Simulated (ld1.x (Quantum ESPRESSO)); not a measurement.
# Iodine: generating and testing a PAW potential

Do these settings give a usable potential? It is generated, then checked for transferability, scattering, ghosts and hardness.

Method: ld1.x (Quantum ESPRESSO) 7.5, PBE, scalar-relativistic.

**1. The atom and the settings**

Typed settings, in words:

```json
{"element": "iodine (I, Z = 53)", "type": "PAW", "frozen core": "[Ar] 3d10", "valence charge": "25", "reference configuration": "4s2 4p6 4d10 5s1.5 5p5.5", "partial waves": "4s (bound): rcut 1.10, rcutus 1.45 bohr; 5s (bound): rcut 1.10, rcutus 1.45 bohr; 4p (bound): rcut 1.05, rcutus 1.35 bohr; 5p (bound): rcut 1.05, rcutus 1.35 bohr; 4d (bound): rcut 0.65, rcutus 0.90 bohr; 4d channel at -3.25 Ry: rcut 0.65, rcutus 0.90 bohr", "local potential": "all-electron potential smoothed inside 0.80 bohr (lloc = -1)", "core correction": "not asked for", "augmentation charge": "PSQ, inside the norm-conserving radii"}
```

An earlier all-electron run gives the scale for the radii.

All-electron outer shells of the reference configuration (PBE, scalar-relativistic, ld1.x):

```json
{"shell": "3p", "level (eV)": "-860.06", "outermost node (bohr)": "0.13", "outermost maximum (bohr)": "0.28"}
{"shell": "3d", "level (eV)": "-606.67", "outermost node (bohr)": "–", "outermost maximum (bohr)": "0.23"}
{"shell": "4s", "level (eV)": "-181.29", "outermost node (bohr)": "0.37", "outermost maximum (bohr)": "0.68"}
{"shell": "4p", "level (eV)": "-128.26", "outermost node (bohr)": "0.37", "outermost maximum (bohr)": "0.72"}
{"shell": "4d", "level (eV)": "-50.94", "outermost node (bohr)": "0.35", "outermost maximum (bohr)": "0.78"}
{"shell": "5s", "level (eV)": "-17.77", "outermost node (bohr)": "0.88", "outermost maximum (bohr)": "1.70"}
{"shell": "5p", "level (eV)": "-7.36", "outermost node (bohr)": "0.96", "outermost maximum (bohr)": "2.02"}
```

**2. Generating the potential**

Input file I.in:

```
 &input
   title='I', zed=53., rel=1, dft='PBE', iswitch=3,
   config='[Kr] 4d10 5s1.5 5p5.5',
   nld=3, rlderiv=1.60, eminld=-15.0, emaxld=5.0, deld=0.04
 /
 &inputp
   pseudotype=3, lpaw=.true., tm=.true., lloc=-1, rcloc=0.80,
   nlcc=.false.,
   which_augfun='PSQ', rmatch_augfun_nc=.true.,
   file_pseudopw='I.UPF', file_wfcaegen='ae.wfc', file_wfcncgen='nc.wfc', file_beta='beta', file_chi='chi', file_wfcusgen='us.wfc'
 /
6
4S  1  0   2.00   0.00  1.10  1.45  0.0
5S  2  0   1.50   0.00  1.10  1.45  0.0
4P  2  1   6.00   0.00  1.05  1.35  0.0
5P  3  1   5.50   0.00  1.05  1.35  0.0
4D  3  2  10.00   0.00  0.65  0.90  0.0
4D  3  2   0.00  -3.25  0.65  0.90  0.0
 &test
   configts(1)='4s2 4p6 4d10 5s1.5 5p5.5'
 /
```

Launch:

```sh
ld1.x < I.in > I.out
```

What the program wrote to I.out (without the banner and most projector matrices):

```text
     Program LD1 v.7.5
     --------------------------- All-electron run ----------------------------

     I
     scalar relativistic calculation

     atomic number is 53.00
     dft =PBE   lsd =0 sic =0 latt =0  beta=0.20 tr2=1.0E-14
     Exchange-correlation= PBE
                           (   1   4   3   4   0   0   0)
     mesh =1247 r(mesh) =  99.95380 a.u. xmin = -7.00 dx = 0.01250
     1 Ry =  13.60569312 eV, c = 137.03599908

     n l     nl                  e(Ry)          e(Ha)          e(eV)
     1 0     1S 1( 2.00)     -2424.4102     -1212.2051    -32985.7813
     2 0     2S 1( 2.00)      -374.6206      -187.3103     -5096.9724
     2 1     2P 1( 6.00)      -336.2308      -168.1154     -4574.6527
     3 0     3S 1( 2.00)       -75.6517       -37.8259     -1029.2945
     3 1     3P 1( 6.00)       -63.2130       -31.6065      -860.0561
     4 0     4S 1( 2.00)       -13.3244        -6.6622      -181.2881
     4 1     4P 1( 6.00)        -9.4267        -4.7133      -128.2567
     3 2     3D 1(10.00)       -44.5897       -22.2948      -606.6733
     4 2     4D 1(10.00)        -3.7440        -1.8720       -50.9393
     5 0     5S 1( 1.50)        -1.3062        -0.6531       -17.7715
     5 1     5P 1( 5.50)        -0.5406        -0.2703        -7.3558

     final scf error:  8.4E-15 reached in  24 iterations

     Etot =  -14232.419421 Ry,   -7116.209710 Ha, -193641.931036 eV

     Ekin =   14939.444316 Ry,    7469.722158 Ha,  203261.494793 eV
     Encl =  -34435.356753 Ry,  -17217.678376 Ha, -468516.896560 eV
     Eh   =    5625.462254 Ry,    2812.731127 Ha,   76538.313097 eV
     Exc  =    -361.969238 Ry,    -180.984619 Ha,   -4924.842367 eV

     normalization and overlap integrals

     s(1S/1S) =  1.000000  <r> =   0.0272  <r2> =    0.0010  r(max) =   0.0175
     s(2S/2S) =  1.000000  <r> =   0.1172  <r2> =    0.0162  r(max) =   0.0995
     s(2P/2P) =  1.000000  <r> =   0.1025  <r2> =    0.0128  r(max) =   0.0794
     s(3S/3S) =  1.000000  <r> =   0.3141  <r2> =    0.1127  r(max) =   0.2843
     s(3P/3P) =  1.000000  <r> =   0.3121  <r2> =    0.1130  r(max) =   0.2807
     s(4S/4S) =  1.000000  <r> =   0.7399  <r2> =    0.6184  r(max) =   0.6820
     s(4P/4P) =  1.000000  <r> =   0.7918  <r2> =    0.7144  r(max) =   0.7169
     s(3D/3D) =  1.000000  <r> =   0.2886  <r2> =    0.0986  r(max) =   0.2327
     s(4D/4D) =  1.000000  <r> =   0.9205  <r2> =    0.9923  r(max) =   0.7825
     s(5S/5S) =  1.000000  <r> =   1.9579  <r2> =    4.3459  r(max) =   1.6984
     s(5P/5P) =  1.000000  <r> =   2.4546  <r2> =    6.9649  r(max) =   2.0233

     ------------------------ End of All-electron run ------------------------

     --------------------- Generating PAW atomic setup --------------------

      Generating local potential from pseudized AE potential:
      Matching radius rcloc =   0.8000

      Local pseudo, rcloc= 0.802 Estimated cut-off energy=    38.26 Ry

      Computing core charge for PAW:

       r > 0.48 : true rho core
       r < 0.48 : rho core = a sin(br)/r    a=  77.25  b=   5.61

      Integrated core pseudo-charge :   8.46
      Wfc-us  4S rcutus= 1.462  Estimated cut-off energy=    27.40 Ry
      Wfc-us  5S rcutus= 1.462  Estimated cut-off energy=    56.05 Ry
      Wfc-us  4P rcutus= 1.356  Estimated cut-off energy=    47.51 Ry
      Wfc-us  5P rcutus= 1.356  Estimated cut-off energy=    88.92 Ry
      Wfc-us  4D rcutus= 0.909  Estimated cut-off energy=   137.42 Ry
      Wfc-us  4D rcutus= 0.909  Estimated cut-off energy=   138.53 Ry

     Required augmentation: PSQ   radius:    1.450000

     Q pseudized with Bessel functions
     Expected ecutrho=     892.2439 due to l1=  2   l2=  2

     Estimated PAW energy = -902.589208 Ryd

     The PAW screened D coefficients
    18.60627    28.17335     0.00000     0.00000     0.00000     0.00000
    28.17335    30.21392     0.00000     0.00000     0.00000     0.00000
     0.00000     0.00000     3.53623     8.70523     0.00000     0.00000
     0.00000     0.00000     8.70523     7.64733     0.00000     0.00000
     0.00000     0.00000     0.00000     0.00000     2.88993     1.97682
     0.00000     0.00000     0.00000     0.00000     1.97682     1.35240

     The PAW descreened D coefficients (US)
    12.72098     3.65870     0.00000     0.00000     0.00000     0.00000
     3.65870    -4.91037     0.00000     0.00000     0.00000     0.00000
     0.00000     0.00000     7.95934     0.02523     0.00000     0.00000
     0.00000     0.00000     0.02523    -8.99516     0.00000     0.00000
     0.00000     0.00000     0.00000     0.00000     2.91684     1.99783
     0.00000     0.00000     0.00000     0.00000     1.99783     1.36864

     ------------------- End of pseudopotential generation -------------------

     [... the all-electron block is printed once more ...]


     Computing logarithmic derivative in   1.60557
     Computing logarithmic derivative in   1.60557
     Computing the partial wave expansion
     R is outside the sphere for l=    0 j= 0.00
     R is outside the sphere for l=    0 j= 0.00
     R is outside the sphere for l=    1 j= 0.00
     R is outside the sphere for l=    1 j= 0.00
     R is outside the sphere for l=    2 j= 0.00
     R is outside the sphere for l=    2 j= 0.00

     ---------------------- Testing the pseudopotential ----------------------

     I
     scalar relativistic calculation

     atomic number is 53.00   valence charge is 25.00
     dft = SLA  PW   PBX  PBC   lsd =0 sic =0 latt =0  beta=0.20 tr2=1.0E-14
     mesh =1247 r(mesh) =  99.95380 xmin = -7.00 dx = 0.01250

     n l     nl             e AE (Ry)        e PS (Ry)    De AE-PS (Ry)
     1 0     4S   1( 2.00)      -13.32443      -13.32410       -0.00033
     2 1     4P   1( 6.00)       -9.42670       -9.42638       -0.00031
     3 2     4D   1(10.00)       -3.74397       -3.74382       -0.00015
     2 0     5S   1( 1.50)       -1.30618       -1.30616       -0.00002
     3 1     5P   1( 5.50)       -0.54064       -0.54059       -0.00005

     eps = 5.3E-15  iter = 16

     Etot =  -14232.419421 Ry,   -7116.209710 Ha, -193641.931036 eV
     Etotps =  -902.589776 Ry,    -451.294888 Ha,  -12280.359513 eV

     Ekin =     761.636671 Ry,     380.818336 Ha,   10362.594818 eV
     Encl =   -1786.722663 Ry,    -893.361331 Ha,  -24309.600243 eV
     Ehrt =     484.466282 Ry,     242.233141 Ha,    6591.499558 eV
     Ecxc =    -361.970067 Ry,    -180.985033 Ha,   -4924.853646 eV

     ---------------------- End of pseudopotential test ----------------------
```

Wall time 3.2 s (1 thread of Neoverse-N1, shared host). This counts the later configuration tests of the new file too.

All-electron and pseudo partial waves u(r) = r·R(r), from the program's wave files:

| r (bohr) | 5s AE | 5s PS | 4d AE | 4d PS |
| --- | --- | --- | --- | --- |
| 0.072 | 0.1857 | 0.3343 | -0.2257 | 0.0057 |
| 0.145 | -0.0526 | 0.6467 | -0.5707 | 0.0444 |
| 0.217 | -0.2720 | 0.9052 | -0.5873 | 0.1367 |
| 0.290 | -0.2040 | 1.0982 | -0.3253 | 0.2890 |
| 0.362 | 0.0123 | 1.2087 | 0.0461 | 0.4824 |
| 0.435 | 0.2321 | 1.2357 | 0.4165 | 0.6933 |
| 0.507 | 0.3740 | 1.1820 | 0.7165 | 0.8836 |
| 0.580 | 0.4238 | 1.0569 | 0.9352 | 1.0322 |
| 0.652 | 0.3912 | 0.8791 | 1.0687 | 1.1221 |
| 0.725 | 0.2982 | 0.6626 | 1.1340 | 1.1581 |
| 0.798 | 0.1685 | 0.4291 | 1.1447 | 1.1514 |
| 0.870 | 0.0241 | 0.2000 | 1.1172 | 1.1176 |
| 0.942 | -0.1225 | -0.0139 | 1.0645 | 1.0645 |
| 1.015 | -0.2637 | -0.2052 | 0.9952 | 0.9952 |
| 1.088 | -0.3913 | -0.3657 | 0.9176 | 0.9176 |
| 1.160 | -0.5008 | -0.4931 | 0.8380 | 0.8380 |
| 1.232 | -0.5929 | -0.5926 | 0.7591 | 0.7591 |
| 1.305 | -0.6688 | -0.6699 | 0.6821 | 0.6821 |
| 1.378 | -0.7279 | -0.7283 | 0.6096 | 0.6096 |
| 1.450 | -0.7713 | -0.7713 | 0.5434 | 0.5434 |
| 1.522 | -0.8015 | -0.8015 | 0.4828 | 0.4828 |
| 1.595 | -0.8203 | -0.8203 | 0.4269 | 0.4269 |
| 1.668 | -0.8286 | -0.8286 | 0.3767 | 0.3767 |
| 1.740 | -0.8284 | -0.8284 | 0.3322 | 0.3322 |
| 1.812 | -0.8210 | -0.8210 | 0.2925 | 0.2925 |
| 1.885 | -0.8074 | -0.8074 | 0.2568 | 0.2568 |

**3. Configuration tests**

Input file I.test.in:

```
 &input
   title='I', zed=53., rel=1, dft='PBE', iswitch=2,
   config='[Kr] 4d10 5s1.5 5p5.5'
 /
 &test
   file_pseudo='I.UPF', nconf=8,
   configts(1)='4s2 4p6 4d10 5s1.5 5p5.5',
   configts(2)='4s2 4p6 4d10 5s2 5p5',
   configts(3)='4s2 4p6 4d10 5s2 5p4',
   configts(4)='4s2 4p6 4d10 5s2 5p3',
   configts(5)='4s2 4p6 4d9 5s2 5p6',
   configts(6)='4s1 4p6 4d10 5s2 5p5',
   configts(7)='4s2 4p6 4d10 5s2 5p4.5',
   configts(8)='4s2 4p6 4d10 5s1 5p6'
 /
```

Launch:

```sh
ld1.x < I.test.in > I.test.out
```

I.test.out, the pseudopotential blocks:

```text
     ---------------------- Testing the pseudopotential ----------------------

     I
     scalar relativistic calculation

     atomic number is 53.00   valence charge is 25.00
     dft =SLA  PW   PBX  PBC   lsd =0 sic =0 latt =0  beta=0.20 tr2=1.0E-14
     mesh =1247 r(mesh) =  99.95380 xmin = -7.00 dx = 0.01250

     n l     nl             e AE (Ry)        e PS (Ry)    De AE-PS (Ry)
     1 0     4S   1( 2.00)      -13.32443      -13.32410       -0.00033
     2 1     4P   1( 6.00)       -9.42670       -9.42638       -0.00031
     3 2     4D   1(10.00)       -3.74397       -3.74382       -0.00015
     2 0     5S   1( 1.50)       -1.30618       -1.30616       -0.00002
     3 1     5P   1( 5.50)       -0.54064       -0.54059       -0.00005

     eps = 5.3E-15  iter = 16

     Etot =  -14232.419421 Ry,   -7116.209710 Ha, -193641.931036 eV
     Etotps =  -902.589776 Ry,    -451.294888 Ha,  -12280.359513 eV

     Ekin =     761.636671 Ry,     380.818336 Ha,   10362.594818 eV
     Encl =   -1786.722663 Ry,    -893.361331 Ha,  -24309.600243 eV
     Ehrt =     484.466282 Ry,     242.233141 Ha,    6591.499558 eV
     Ecxc =    -361.970067 Ry,    -180.985033 Ha,   -4924.853646 eV

     ---------------------- End of pseudopotential test ----------------------

     ---------------------- Testing the pseudopotential ----------------------

     I
     [...]
     n l     nl             e AE (Ry)        e PS (Ry)    De AE-PS (Ry)
     1 0     4S   1( 2.00)      -13.27346      -13.27322       -0.00025
     2 1     4P   1( 6.00)       -9.37618       -9.37608       -0.00009
     3 2     4D   1(10.00)       -3.69545       -3.69456       -0.00088
     2 0     5S   1( 2.00)       -1.27940       -1.27900       -0.00040
     3 1     5P   1( 5.00)       -0.52079       -0.52091        0.00012

     eps = 8.1E-15  iter = 21

     Etot =  -14232.800439 Ry,   -7116.400219 Ha, -193647.115053 eV
     Etotps =  -902.970678 Ry,    -451.485339 Ha,  -12285.541939 eV
     dEtot_ae =      -0.381018 Ry
     dEtot_ps =      -0.380901 Ry,   Delta E=      -0.000117 Ry

     [...]
     ---------------------- End of pseudopotential test ----------------------

     ---------------------- Testing the pseudopotential ----------------------

     I
     [...]
     n l     nl             e AE (Ry)        e PS (Ry)    De AE-PS (Ry)
     1 0     4S   1( 2.00)      -13.97663      -13.97582       -0.00082
     2 1     4P   1( 6.00)      -10.07894      -10.07848       -0.00046
     3 2     4D   1(10.00)       -4.39627       -4.39486       -0.00142
     2 0     5S   1( 2.00)       -1.92933       -1.92877       -0.00056
     3 1     5P   1( 4.00)       -1.12812       -1.12829        0.00017

     eps = 7.0E-15  iter = 19

     Etot =  -14231.982320 Ry,   -7115.991160 Ha, -193635.983973 eV
     Etotps =  -902.152181 Ry,    -451.076091 Ha,  -12274.405732 eV
     dEtot_ae =       0.437101 Ry
     dEtot_ps =       0.437595 Ry,   Delta E=      -0.000494 Ry

     [...]
     ---------------------- End of pseudopotential test ----------------------

     ---------------------- Testing the pseudopotential ----------------------

     I
     [...]
     n l     nl             e AE (Ry)        e PS (Ry)    De AE-PS (Ry)
     1 0     4S   1( 2.00)      -14.77297      -14.77160       -0.00137
     2 1     4P   1( 6.00)      -10.87440      -10.87371       -0.00069
     3 2     4D   1(10.00)       -5.18798       -5.18627       -0.00171
     2 0     5S   1( 2.00)       -2.64620       -2.64566       -0.00054
     3 1     5P   1( 3.00)       -1.79929       -1.79946        0.00016

     eps = 8.1E-15  iter = 20

     Etot =  -14230.523651 Ry,   -7115.261826 Ha, -193616.137782 eV
     Etotps =  -900.692932 Ry,    -450.346466 Ha,  -12254.551633 eV
     dEtot_ae =       1.895769 Ry
     dEtot_ps =       1.896844 Ry,   Delta E=      -0.001075 Ry

     [...]
     ---------------------- End of pseudopotential test ----------------------

     ---------------------- Testing the pseudopotential ----------------------

     I
     [...]
     n l     nl             e AE (Ry)        e PS (Ry)    De AE-PS (Ry)
     1 0     4S   1( 2.00)      -13.83157      -13.82594       -0.00564  !
     2 1     4P   1( 6.00)       -9.90849       -9.90224       -0.00625  !
     3 2     4D   1( 9.00)       -4.16832       -4.16996        0.00164
     2 0     5S   1( 2.00)       -1.41343       -1.41475        0.00132
     3 1     5P   1( 6.00)       -0.59878       -0.59747       -0.00131

     eps = 6.8E-15  iter = 42

     Etot =  -14229.429642 Ry,   -7114.714821 Ha, -193601.253019 eV
     Etotps =  -899.599452 Ry,    -449.799726 Ha,  -12239.674081 eV
     dEtot_ae =       2.989779 Ry
     dEtot_ps =       2.990324 Ry,   Delta E=      -0.000545 Ry

     [...]
     ---------------------- End of pseudopotential test ----------------------

     ---------------------- Testing the pseudopotential ----------------------

     I
     [...]
     n l     nl             e AE (Ry)        e PS (Ry)    De AE-PS (Ry)
     1 0     4S   1( 1.00)      -14.67925      -14.65983       -0.01942  !
     2 1     4P   1( 6.00)      -10.74489      -10.72853       -0.01636  !
     3 2     4D   1(10.00)       -4.98185       -4.97063       -0.01121  !
     2 0     5S   1( 2.00)       -2.09688       -2.09376       -0.00312
     3 1     5P   1( 5.00)       -1.23731       -1.23593       -0.00137

     eps = 6.1E-15  iter = 25

     Etot =  -14218.842605 Ry,   -7109.421302 Ha, -193457.209046 eV
     Etotps =  -889.015823 Ry,    -444.507911 Ha,  -12095.676469 eV
     dEtot_ae =      13.576816 Ry
     dEtot_ps =      13.573953 Ry,   Delta E=       0.002862 Ry

     [...]
     ---------------------- End of pseudopotential test ----------------------

     ---------------------- Testing the pseudopotential ----------------------

     I
     [...]
     n l     nl             e AE (Ry)        e PS (Ry)    De AE-PS (Ry)
     1 0     4S   1( 2.00)      -13.61202      -13.61150       -0.00053
     2 1     4P   1( 6.00)       -9.71458       -9.71430       -0.00029
     3 2     4D   1(10.00)       -4.03310       -4.03194       -0.00116
     2 0     5S   1( 2.00)       -1.59469       -1.59420       -0.00049
     3 1     5P   1( 4.50)       -0.81530       -0.81544        0.00015

     eps = 7.9E-15  iter = 18

     Etot =  -14232.467336 Ry,   -7116.233668 Ha, -193642.582957 eV
     Etotps =  -902.637417 Ry,    -451.318709 Ha,  -12281.007700 eV
     dEtot_ae =      -0.047915 Ry
     dEtot_ps =      -0.047641 Ry,   Delta E=      -0.000274 Ry

     [...]
     ---------------------- End of pseudopotential test ----------------------

     ---------------------- Testing the pseudopotential ----------------------

     I
     [...]
     n l     nl             e AE (Ry)        e PS (Ry)    De AE-PS (Ry)
     1 0     4S   1( 2.00)      -13.37449      -13.37365       -0.00084
     2 1     4P   1( 6.00)       -9.47631       -9.47540       -0.00090
     3 2     4D   1(10.00)       -3.79157       -3.79245        0.00088
     2 0     5S   1( 1.00)       -1.33222       -1.33291        0.00069
     3 1     5P   1( 6.00)       -0.55997       -0.55966       -0.00031

     eps = 7.9E-15  iter = 26

     Etot =  -14232.034993 Ry,   -7116.017496 Ha, -193636.700626 eV
     Etotps =  -902.205086 Ry,    -451.102543 Ha,  -12275.125533 eV
     dEtot_ae =       0.384428 Ry
     dEtot_ps =       0.384690 Ry,   Delta E=      -0.000262 Ry

     [...]
     ---------------------- End of pseudopotential test ----------------------
```

Excitation and ionisation energies from 4s2 4p6 4d10 5s1.5 5p5.5, with the error of the potential.

| valence configuration | charge | ΔE all-electron (eV) | error AE − PS (meV) |
| --- | --- | --- | --- |
| 4s2 4p6 4d10 5s2 5p5 | 0 | -5.184 | -1.6 |
| 4s2 4p6 4d10 5s2 5p4 | +1 | 5.947 | -6.7 |
| 4s2 4p6 4d10 5s2 5p3 | +2 | 25.793 | -15 |
| 4s2 4p6 4d9 5s2 5p6 | 0 | 40.678 | -7.4 |
| 4s1 4p6 4d10 5s2 5p5 | +1 | 184.722 | +39 |
| 4s2 4p6 4d10 5s2 5p4.5 | +0.5 | -0.652 | -3.7 |
| 4s2 4p6 4d10 5s1 5p6 | 0 | 5.230 | -3.6 |

**4. Does it scatter like the atom?**

Taken from the files of the generation run. The phase is arctan(r·u′/u) with u = r·R, unwrapped, with energies in Ry. A pole is an energy at which the radial function vanishes at the test radius. The pseudo phase is shifted by a multiple of π to meet the all-electron one at the reference energy. Levels narrower than the energy grid can be missing from the poles. Left out: p, where the overlap operator is not positive , so their phases aren't trusted. The last column is the largest difference on the grid between −1 and +1 Ry.

| channel | radius (bohr) | reference (Ry) | poles AE | poles PS | window around the reference with phases within 0.05 rad (Ry) | largest difference near zero (rad) |
| --- | --- | --- | --- | --- | --- | --- |
| s | 1.61 | -1.31 | -13.16 | -13.16 | above -13.4 | 0.023 |
| d | 1.61 | -3.74 | -2.98 | -2.98 | below 4.2 | 0.002 |

Phases (rad) along the scan:

| E (Ry) | s AE | s PS | d AE | d PS |
| --- | --- | --- | --- | --- |
| -15.00 | 1.352 | 1.367 | 1.400 | 1.400 |
| -14.04 | 1.277 | 1.296 | 1.393 | 1.393 |
| -13.08 | -1.613 | -1.608 | 1.385 | 1.385 |
| -12.12 | -1.730 | -1.722 | 1.376 | 1.376 |
| -11.16 | -1.761 | -1.751 | 1.366 | 1.366 |
| -10.20 | -1.782 | -1.772 | 1.353 | 1.353 |
| -9.24 | -1.802 | -1.792 | 1.336 | 1.336 |
| -8.28 | -1.825 | -1.815 | 1.314 | 1.314 |
| -7.32 | -1.852 | -1.842 | 1.282 | 1.282 |
| -6.36 | -1.886 | -1.876 | 1.228 | 1.228 |
| -5.40 | -1.932 | -1.922 | 1.103 | 1.102 |
| -4.44 | -1.998 | -1.989 | 0.397 | 0.395 |
| -3.48 | -2.101 | -2.094 | -1.407 | -1.407 |
| -2.52 | -2.283 | -2.279 | -1.647 | -1.647 |
| -1.56 | -2.650 | -2.650 | -1.737 | -1.737 |
| -0.60 | -3.329 | -3.323 | -1.800 | -1.801 |
| 0.36 | -3.955 | -3.935 | -1.863 | -1.865 |
| 1.32 | -4.275 | -4.250 | -1.940 | -1.944 |
| 2.28 | -4.438 | -4.410 | -2.053 | -2.060 |
| 3.24 | -4.534 | -4.504 | -2.245 | -2.263 |
| 4.20 | -4.597 | -4.565 | -2.632 | -2.680 |

**5. Cutoff and ghost test in a Bessel basis**

This step uses the generator's waves and projectors in a separate script. Basis: spherical Bessel functions vanishing at 20 bohr, q² up to the cutoff; potential fixed at the reference.

No cutoffs are read. The overlap operator is not positive in p (lowest eigenvalue -0.182), so the test is not defined there. Ghost test: ghost state, bound below the all-electron valence or empty levels of the same l: s at -311.7 eV (p not tested).

**6. Outcome**

| quantity | value |
| --- | --- |
| cutoffs | not determined |
| bound ghosts | s at -311.67 eV |
| largest test error (AE − PS) | +39 meV, for 4s1 4p6 4d10 5s2 5p5 |
| largest phase difference near zero energy, channels read | 0.023 rad |
| lowest eigenvalue of the overlap (Bessel basis) | -0.182 (p) |
| density cutoff estimated by the generator | 892 Ry |

In words: A bound ghost (s) makes it unfit for use: electrons can fall into a state that the atom doesn't have. The overlap operator is not positive definite in p, so a plane-wave run would break down once the basis is large enough. By total energies transferability is fair: the largest error is 39 meV on 184.7 eV, for 4s1 4p6 4d10 5s2 5p5. That test lies far up in energy; among those under 40 eV, nearer to bonding, the largest error is 15 meV. No cutoffs are read. Near zero energy the phases of the channels with partial waves that could be evaluated agree within 0.023 rad. All of this concerns the isolated atom, not yet a solid.
